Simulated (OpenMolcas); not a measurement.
**triplet H2, step by step**

We compute a single-point energy (UHF/3-21G), then the energy (CASSCF(2,2)/3-21G), then a single-point energy (CASPT2(2,2)/3-21G), then a single-point energy (SC-NEVPT2(2,2)/3-21G), then the energy (MRCI(2,2)/3-21G) of triplet H2. 

The calculation is run with OpenMolcas 26.06.

## 1. The structure to begin with

H2 has 2 atoms, charge 0, and is taken as a triplet. As SMILES of the parent species, `[H][H]`. The coordinates come from a PBE0-D4/def2-TZVP relaxation. That shape belongs to the parent species and isn't relaxed for this state.

Bond lengths: H1–H2 0.746 Å.

## 2. The energy at UHF/3-21G (run 1)

File struct.xyz:

```xyz
2

H      0.319300    -0.099200     0.165500
H     -0.319300     0.099200    -0.165500
```

File step1.inp:

```
* H2 Hartree-Fock

&gateway
 baslib
 $CurrDir
 coord
 struct.xyz
 basis
 3-21G
 group
 NoSym

&seward

&scf
 uhf
 spin
 3
 scramble
 0.25
 prorbitals
 1 1
```

The basis set 3-21G is read from a file made from the Basis Set Exchange's data (not shown).

Command:

```console
$ export MOLCAS_MEM=1860
$ pymolcas step1.inp > step1.log
```

What it wrote, shortened:

```text
--- Start Module: gateway ---
[...]
--- Stop Module: gateway /rc=_RC_ALL_IS_WELL_ ---
--- Start Module: seward ---
[...]
      Basis functions            4
--- Stop Module: seward /rc=_RC_ALL_IS_WELL_ ---
--- Start Module: scf ---
[...]
       Convergence after  10 Iterations
[...]
::    Total SCF energy                                 -0.7514152289
[...]
      Total spin, S                                     1.0000000000
[...]
      Total electronic charge=    2.000000
      Total            charge=   -0.000000
[...]
      Dipole Moment (debye):
      Origin of the operator (angstrom)=   -0.0000    0.0000   -0.0000
                   X= -2.4854E-07               Y=  7.7216E-08               Z= -1.2882E-07           Total=  2.9040E-07
      Quadrupole Moment (debye*angstrom):
[...]
--- Stop Module: scf /rc=_RC_ALL_IS_WELL_ ---
[...]
```

Run time: 2.1 s. Hardware: 1 thread of Arm Neoverse V2, shared host; peak memory 0.37 GiB.

## 3. A single-point energy at CASSCF(2,2)/3-21G (run 2)

struct.xyz is that of step 2.

File step2.input:

```
&gateway
baslib
$CurrDir
coord
struct.xyz
basis
3-21G
group
NoSym
&seward
&rasscf
fileorb
$CurrDir/step1.UnaOrb
spin
3
nactel
2 0 0
inactive
0
ras2
2
orblisting
Nothing
```

The basis set 3-21G is read from a file made from the Basis Set Exchange's data (not shown).

Command:

```console
$ export MOLCAS_MEM=1860
$ pymolcas step2.input > step2.log
```

What it wrote, shortened:

```text
--- Start Module: gateway ---
[...]
--- Stop Module: gateway /rc=_RC_ALL_IS_WELL_ ---
--- Start Module: seward ---
[...]
      Basis functions            4
--- Stop Module: seward /rc=_RC_ALL_IS_WELL_ ---
--- Start Module: rasscf ---
[...]
      Number of active orbitals                  2
[...]
      Spin quantum number                      1.0
[...]
      Active orbitals                            2
[...]
      Number of CSFs                             1
[...]
      Number of root(s) required                 1
[...]
      Convergence after  5 iterations
[...]
      printout of CI-coefficients larger than  0.05 for root  1
      energy=      -0.751415
      conf/sym  11     Coeff  Weight
             1  uu   1.00000 1.00000
      Natural orbitals and occupation numbers for root  1
      sym 1:   1.000000   1.000000
      ************************************************************************************************************************
      *                                                    Final results                                                     *
[...]
::    RASSCF root number  1 Total energy:     -0.75141523
[...]
      Total electronic charge=    2.000000
      Total            charge=   -0.000000
[...]
      Dipole Moment (debye):
      Origin of the operator (angstrom)=   -0.0000    0.0000   -0.0000
                   X= -1.1411E-08               Y=  3.5451E-09               Z= -5.9144E-09           Total=  1.3332E-08
      Quadrupole Moment (debye*angstrom):
[...]
--- Stop Module: rasscf /rc=_RC_ALL_IS_WELL_ ---
[...]
```

Wall time 2.1 s (1 thread of Arm Neoverse V2, shared host); peak memory 0.37 GiB.

## 4. The energy at CASPT2(2,2)/3-21G (run 3)

struct.xyz is that of step 3.

File step3.inp:

```
&GATEWAY
  BASLIB
  $CurrDir
  COORD
  struct.xyz
  BASIS
  3-21G
  GROUP
  NoSym

&SEWARD

&RASSCF
  FILEORB
  $CurrDir/step2.RasOrb
  SPIN
  3
  NACTEL
  2 0 0
  INACTIVE
  0
  RAS2
  2
  ORBLISTING
  Nothing

&CASPT2
  IMAGINARY
  0.1
  FROZEN
  0
```

The basis set 3-21G is read from a file made from the Basis Set Exchange's data (not shown).

Command:

```console
$ export MOLCAS_MEM=1860
$ pymolcas step3.inp > step3.log
```

What it wrote, shortened:

```text
--- Start Module: gateway ---
[...]
--- Stop Module: gateway /rc=_RC_ALL_IS_WELL_ ---
[...]
      Basis functions            4
[...]
--- Start Module: rasscf ---
[...]
      Number of active orbitals                  2
[...]
      Spin quantum number                      1.0
[...]
      Active orbitals                            2
[...]
      Number of CSFs                             1
[...]
      Number of root(s) required                 1
[...]
      Convergence after  4 iterations
[...]
      printout of CI-coefficients larger than  0.05 for root  1
      energy=      -0.751415
      conf/sym  11     Coeff  Weight
             1  uu   1.00000 1.00000
      Natural orbitals and occupation numbers for root  1
      sym 1:   1.000000   1.000000
      ************************************************************************************************************************
      *                                                    Final results                                                     *
[...]
::    RASSCF root number  1 Total energy:     -0.75141523
[...]
      Total electronic charge=    2.000000
      Total            charge=   -0.000000
[...]
      Dipole Moment (debye):
      Origin of the operator (angstrom)=   -0.0000    0.0000   -0.0000
                   X= -1.1411E-08               Y=  3.5451E-09               Z= -5.9144E-09           Total=  1.3332E-08
      Quadrupole Moment (debye*angstrom):
[...]
--- Stop Module: rasscf /rc=_RC_ALL_IS_WELL_ ---
--- Start Module: caspt2 ---
[...]
 ###    WARNING: User changed nr of frozen orbitals.                         ###
 ###############################################################################
[...]
      E2 (Variational):          -0.0009419594
      Total energy:              -0.7523571883
[...]
      Reference weight:           0.99967
[...]
::    CASPT2 Root  1     Total energy:     -0.75235719
[...]
--- Stop Module: caspt2 /rc=_RC_ALL_IS_WELL_ ---
[...]
```

Run time: 2.1 s. Hardware: 1 thread of Arm Neoverse V2, shared host; peak memory 0.36 GiB.

(Part 1 of 2 ends here.)
